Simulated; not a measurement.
# F2H3NSn (SMILES [NH2][SnH]([F])[F]), step by step

We compute a point of an energy scan (RPBE/LANL2DZ), then a point of an energy scan (RPBE/LANL2DZ), then a point of an energy scan (URPBE/LANL2DZ), then a point of an energy scan (URPBE/LANL2DZ), then a point of an energy scan (URPBE/LANL2DZ) of F2H3NSn. 

The results are computed with an electronic-structure code.

## Step 1: Starting point

F2H3NSn: 7 atoms, total charge 0, spin state singlet. As SMILES, `[NH2][SnH]([F])[F]`. Geometry: relaxed at PBE0-D4/def2-TZVP.

Bond lengths: N1–Sn2 1.988 Å, Sn2–F3 1.906 Å, Sn2–F4 1.907 Å, N1–H5 1.011 Å, N1–H6 1.011 Å, Sn2–H7 1.695 Å. Angles: N1–Sn2–F3 104.1°, N1–Sn2–F4 104.0°, F3–Sn2–F4 106.9°, N1–Sn2–H7 126.8°, F3–Sn2–H7 106.8°, F4–Sn2–H7 106.9°, Sn2–N1–H5 115.0°, Sn2–N1–H6 115.0°, H5–N1–H6 109.3°.

## Step 2: A point of an energy scan at RPBE/LANL2DZ (core potential, held atoms (2, 1), held distance 2.0879 angstrom) (run 1)

Input file in.yaml:

```yaml
crystal:
  periodic: [false, false, false]
  atoms:
    - {symbol: "N", position_ang: [-0.867100, 0.938700, 0.041400]}
    - {symbol: Sn, position_ang: [0.471600, -0.530400, -0.019800]}
    - {symbol: F, position_ang: [0.874500, -0.869100, 1.812600]}
    - {symbol: F, position_ang: [-0.517600, -2.031300, -0.655200]}
    - {symbol: H, position_ang: [-0.544100, 1.794100, 0.472900]}
    - {symbol: H, position_ang: [-1.303800, 1.155100, -0.844400]}
    - {symbol: H, position_ang: [1.948000, -0.525100, -0.853200]}
basis:
  gaussian: {orbitals: LANL2DZ.json}
hamiltonian: {xc: {name: RPBE}}
relax: {max_steps: 60, constraints: [{distance: [1, 0], at: 2.0879}]}
```

The basis set LANL2DZ is read from a file made from the Basis Set Exchange's data (not shown).

Launch:

```console
dft run in.yaml --threads 1 --pin off --max-ram 2610MiB --events-out events.jsonl --progress --plain --runs-dir runs
```

Output:

```text
Warning: RAYON_NUM_THREADS=1 ignored (pool sized by the plan → 1); use --threads N
The last accepted step is kept in runs//last_step.txt (removed where the run ends without a failure and the disk answers)
[... 210 lines left out ...]
Total energy: -7066.87820745 eV, -259.7029840217 hartree
[... 7 lines left out ...]
Dipole moment:     0.205033     0.741803    -0.210817 e Å
```

Wall time 41 s (1 thread of AMD EPYC 7R43 (Zen 3), shared host); peak memory 0.14 GiB.

## Step 3: A point of an energy scan at RPBE/LANL2DZ (core potential, held atoms (2, 1), held distance 2.4856 angstrom) (run 2)

Input file molecule.yaml:

```yaml
crystal:
  periodic: [false, false, false]
  atoms:
    - {symbol: "N", position_ang: [-0.717694, 1.079715, -0.194803]}
    - {symbol: Sn, position_ang: [0.507145, -0.598895, 0.008583]}
    - {symbol: F, position_ang: [0.626835, -1.217641, 1.826113]}
    - {symbol: F, position_ang: [-0.393709, -2.060319, -0.839856]}
    - {symbol: H, position_ang: [-0.323004, 2.020962, -0.239426]}
    - {symbol: H, position_ang: [-1.716353, 1.037733, 0.015245]}
    - {symbol: H, position_ang: [2.078279, -0.329555, -0.621555]}
basis:
  gaussian: {orbitals: LANL2DZ.json}
hamiltonian: {xc: {name: RPBE}}
relax: {max_steps: 60, constraints: [{distance: [1, 0], at: 2.4856}]}
```

The basis set LANL2DZ is read from a file made from the Basis Set Exchange's data (not shown).

Launch:

```console
dft run molecule.yaml --threads 1 --pin off --max-ram 2610MiB --events-out events.jsonl --progress --plain --runs-dir runs
```

Output, shortened:

```text
Warning: RAYON_NUM_THREADS=1 ignored (pool sized by the plan → 1); use --threads N
[... 1 set-up line as earlier in the session ...]
[... 217 lines left out ...]
Total energy: -7065.87584693 eV, -259.6661479518 hartree
[... 7 lines left out ...]
Dipole moment:     0.040250     0.285581    -0.158247 e Å
```

Run time: 39 s. Hardware: 1 thread of AMD EPYC 7R43 (Zen 3), shared host; peak memory 0.14 GiB.

## Step 4: A point of an energy scan at URPBE/LANL2DZ (core potential, held atoms (2, 1), held distance 2.9827 angstrom) (run 3)

Input file in.yaml:

```yaml
basis:
  gaussian: {orbitals: LANL2DZ.json}
crystal:
  periodic: [false, false, false]
  atoms:
    - {symbol: N, position_ang: [-0.661017, 1.460857, -0.335129]}
    - {symbol: Sn, position_ang: [0.594527, -0.662392, -0.029136]}
    - {symbol: F, position_ang: [0.926265, -0.946714, 1.844875]}
    - {symbol: F, position_ang: [-0.494508, -2.138039, -0.611425]}
    - {symbol: H, position_ang: [-0.806020, 1.782965, 0.650251]}
    - {symbol: H, position_ang: [-1.589795, 1.127202, -0.684134]}
    - {symbol: H, position_ang: [2.092047, -0.691878, -0.881000]}
magnetization: {spin_polarized: true}
hamiltonian: {xc: {name: RPBE}}
relax: {max_steps: 60, constraints: [{distance: [1, 0], at: 2.9827}]}
```

The basis set LANL2DZ is read from a file made from the Basis Set Exchange's data (not shown).

Launch:

```console
dft run in.yaml --threads 1 --pin off --max-ram 2610MiB --events-out events.jsonl --progress --plain --runs-dir runs
```

Output, shortened:

```text
Warning: RAYON_NUM_THREADS=1 ignored (pool sized by the plan → 1); use --threads N
[... 1 set-up line as earlier in the session ...]
[... 74 lines left out ...]
Total energy: -7064.61552208 eV, -259.6198318679 hartree
[... 7 lines left out ...]
Dipole moment:     0.047571     0.227653    -0.136909 e Å
```

It took 21 s on 1 thread of AMD EPYC 7R43 (Zen 3), shared host; peak memory 0.16 GiB.

## Step 5: A point of an energy scan at URPBE/LANL2DZ (core potential, held atoms (2, 1), held distance 3.5793 angstrom) (run 4)

Input file job.yaml:

```yaml
crystal:
  periodic: [false, false, false]
  atoms:
    - {symbol: N, position_ang: [-0.819451, 1.747352, -0.380856]}
    - {symbol: Sn, position_ang: [0.700694, -0.794343, -0.026681]}
    - {symbol: F, position_ang: [1.014882, -1.092904, 1.849747]}
    - {symbol: F, position_ang: [-0.395900, -2.275591, -0.585368]}
    - {symbol: H, position_ang: [-0.940766, 1.931517, 0.650289]}
    - {symbol: H, position_ang: [-1.716562, 1.281952, -0.681669]}
    - {symbol: H, position_ang: [2.218603, -0.865983, -0.871161]}
basis:
  gaussian:
    orbitals: LANL2DZ.json
magnetization:
  spin_polarized: true
hamiltonian:
  xc: {name: RPBE}
relax:
  max_steps: 60
  constraints: [{distance: [1, 0], at: 3.5793}]
```

The basis set LANL2DZ is read from a file made from the Basis Set Exchange's data (not shown).

Launch:

```console
dft run job.yaml --threads 1 --pin off --max-ram 2610MiB --events-out events.jsonl --progress --plain --runs-dir runs
```

Output, shortened:

```text
Warning: RAYON_NUM_THREADS=1 ignored (pool sized by the plan → 1); use --threads N
[... 1 set-up line as earlier in the session ...]
[... 90 lines left out ...]
Total energy: -7063.80289898 eV, -259.5899685198 hartree
[... 7 lines left out ...]
Dipole moment:    -0.187815     0.565424    -0.165590 e Å
```

It took 25 s on 1 thread of AMD EPYC 7R43 (Zen 3), shared host; peak memory 0.16 GiB.

## Step 6: A point of an energy scan at URPBE/LANL2DZ (core potential, held atoms (2, 1), held distance 4.3747 angstrom) (run 5)

Input file molecule.yaml:

```yaml
crystal:
  periodic: [false, false, false]
  atoms:
    - {symbol: N, position_ang: [-1.020197, 2.010544, -0.391502]}
    - {symbol: Sn, position_ang: [0.824592, -1.029554, 0.015863]}
    - {symbol: F, position_ang: [1.225588, -1.400124, 1.873994]}
    - {symbol: F, position_ang: [-0.183610, -2.580896, -0.556492]}
    - {symbol: H, position_ang: [-1.183715, 2.318932, 0.603645]}
    - {symbol: H, position_ang: [-1.958718, 1.670335, -0.731674]}
    - {symbol: H, position_ang: [2.357561, -1.057237, -0.859535]}
basis:
  gaussian:
    orbitals: LANL2DZ.json
magnetization:
  spin_polarized: true
  initial_magnetization: 0
hamiltonian:
  xc: {name: RPBE}
relax:
  max_steps: 60
  constraints: [{distance: [1, 0], at: 4.3747}]
```

The basis set LANL2DZ is read from a file made from the Basis Set Exchange's data (not shown).

Launch:

```console
dft run molecule.yaml --threads 1 --pin off --max-ram 2610MiB --events-out events.jsonl --progress --plain --runs-dir runs
```

Output, shortened:

```text
Warning: RAYON_NUM_THREADS=1 ignored (pool sized by the plan → 1); use --threads N
[... 1 set-up line as earlier in the session ...]
[... 226 lines left out ...]
Total energy: -7063.60238751 eV, -259.5825998593 hartree
[... 7 lines left out ...]
Dipole moment:    -0.587072     1.171716    -0.229464 e Å
```

It took 62 s on 1 thread of AMD EPYC 7R43 (Zen 3), shared host; peak memory 0.16 GiB.

## Step 7: Results

| quantity | value |
| --- | --- |
| run 1, RPBE/LANL2DZ: total energy | -259.70298 Eh |
| run 1, RPBE/LANL2DZ: dipole moment | 3.83 D |
| run 2, RPBE/LANL2DZ: total energy | -259.66615 Eh |
| run 2, RPBE/LANL2DZ: dipole moment | 1.58 D |
| run 3, URPBE/LANL2DZ: total energy | -259.61983 Eh |
| run 3, URPBE/LANL2DZ: dipole moment | 1.30 D |
| run 4, URPBE/LANL2DZ: total energy | -259.58997 Eh |
| run 4, URPBE/LANL2DZ: dipole moment | 2.97 D |
| run 4, URPBE/LANL2DZ: ⟨S²⟩ | 0.773 |
| run 5, URPBE/LANL2DZ: total energy | -259.58260 Eh |
| run 5, URPBE/LANL2DZ: dipole moment | 6.39 D |
| run 5, URPBE/LANL2DZ: ⟨S²⟩ | 1.004 |

In words: Mulliken charges (run 1, RPBE/LANL2DZ) run from -0.98 on N1 to +1.42 on Sn2. Mulliken charges (run 2, RPBE/LANL2DZ) run from -0.78 on N1 to +1.28 on Sn2. ⟨S²⟩ (run 4, URPBE/LANL2DZ) is 0.77 where a pure singlet has 0.00: the reference is spin-contaminated. Mulliken charges (run 4, URPBE/LANL2DZ) run from -0.54 on N1 to +1.11 on Sn2; they depend strongly on the basis. ⟨S²⟩ (run 5, URPBE/LANL2DZ) is 1.00 where a pure singlet has 0.00: the reference is spin-contaminated. Mulliken charges (run 5, URPBE/LANL2DZ) run from -0.51 on F3 to +1.08 on Sn2.
